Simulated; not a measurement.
Debugging a ladder of methods at one geometry of Al2GeH6OSi, SMILES [AlH2][GeH]1[O][SiH2][AlH]1 (unnamed code through its Python package).

The script, `al2geh6osi_methods.py`:
```python
'''Al2GeH6OSi at several levels of theory.'''

from pathlib import Path

import dft as az
from ase import Atoms
import numpy as np

atoms = Atoms(['Al', 'Ge', 'O', 'Si', 'Al', 'H', 'H', 'H', 'H', 'H', 'H'], positions=[
    (-2.2648, 0.2666, 1.001),
    (-0.2757, -0.9198, 0.4653),
    (1.125, -0.0501, 1.1196),
    (2.0659, 0.4118, -0.3162),
    (0.4473, -0.5361, -1.8126),
    (-3.4459, -0.3548, 1.8836),
    (-2.4065, 1.8549, 0.593),
    (-0.2317, -2.3887, 0.8898),
    (2.0853, 1.8805, -0.3927),
    (3.3034, -0.2626, -0.3601),
    (-0.337, 0.0412, -3.0501),
])
geometry = az.Crystal.molecule_from_ase(atoms)

model = geometry.calculation()

print('functional    E (Ha)        dipole (D)   HOMO (eV)  LUMO (eV)')
for name in ['pbe0', 'r2scan0', 'cam_b3lyp', 'r2scan', 'hf', 'revpbe']:
    summary = model.functional(name).forces().orbitals().run(threads=1, pin='off', runs_dir='runs').report
    lines = Path(summary['orbitals_path']).read_text().splitlines()
    field_of = lambda key: [line.split('=')[1].strip() for line in lines if line.startswith(key)]
    orbitals = [(27.211386 * float(e), s, float(n)) for e, s, n in zip(field_of('Ene='), field_of('Spin='), field_of('Occup='))]
    homo = max(e for e, _, n in orbitals if n > 0.5)
    lumo = min(e for e, _, n in orbitals if n < 0.5)
    dipole = 4.803205 * np.linalg.norm(summary['charge_distribution']['dipole_moment_e_ang'])
    print(f'{name:10s} {summary["free_energy_ev"] / 27.211386246:14.6f} {dipole:9.3f} {homo:11.3f} {lumo:10.3f}')
```

Output of `python al2geh6osi_methods.py`:
```text
functional    E (Ha)        dipole (D)   HOMO (eV)  LUMO (eV)
Traceback (most recent call last):
  File "al2geh6osi_methods.py", line 28, in <module>
    summary = model.functional(name).forces().orbitals().run(threads=1, pin='off', runs_dir='runs').report
              ~~~~~~~~~~~~~~~~~~~~~~~~~~~~~~~~~~~~~~~~~~~~~~^^^^^^^^^^^^^^^^^^^^^^^^^^^^^^^^^^^^^^^
  ...
dft.RefusalError: crystal.periodic: [false, false, false] — plane waves serve no molecule in free space; run it in a periodic box (the manual's SCF settings, § Molecules in a box). Leave crystal.periodic out and type crystal.lattice, kpoints, scf.occupations.method, an open shell's moments and, for an ion, output.charged_corrections. Or set basis.gaussian
```
(Library frames cut from the traceback.)

Find the fault and give the corrected script.

The fault: no basis is stated. The correction:

```diff
--- before
+++ after
@@ -23,3 +23,3 @@
 
-model = geometry.calculation()
+model = geometry.calculation().basis(gaussian='def2-SVP')
```

With that change:

```console
$ python al2geh6osi_methods.py
functional    E (Ha)        dipole (D)   HOMO (eV)  LUMO (eV)
pbe0         -2928.907139     2.972      -6.048     -2.807
r2scan0      -2929.435503     3.092      -6.169     -2.746
cam_b3lyp    -2929.698423     3.131      -7.114     -1.796
r2scan       -2929.480994     2.822      -5.347     -3.350
hf           -2925.898757     3.700      -8.000     -0.064
revpbe       -2929.248277     2.628      -5.107     -3.385
```

What to keep in mind:
- Total energies depend on the basis set; only differences at equal settings carry meaning.
- The geometry is a force-field or estimated start, not a minimum of this method, and the basis set is short of its limit. A lower total doesn't mark the better method: functionals have no common bound, and MP2 and coupled cluster aren't variational.
- Levels such as HOMO and LUMO are orbital energies: with these approximate functionals they aren't the ionisation energy and electron affinity, and their gap isn't the fundamental gap.
- It ran for 50 s on 1 thread of Arm Neoverse V2 (shared host), peak memory 0.49 GiB.
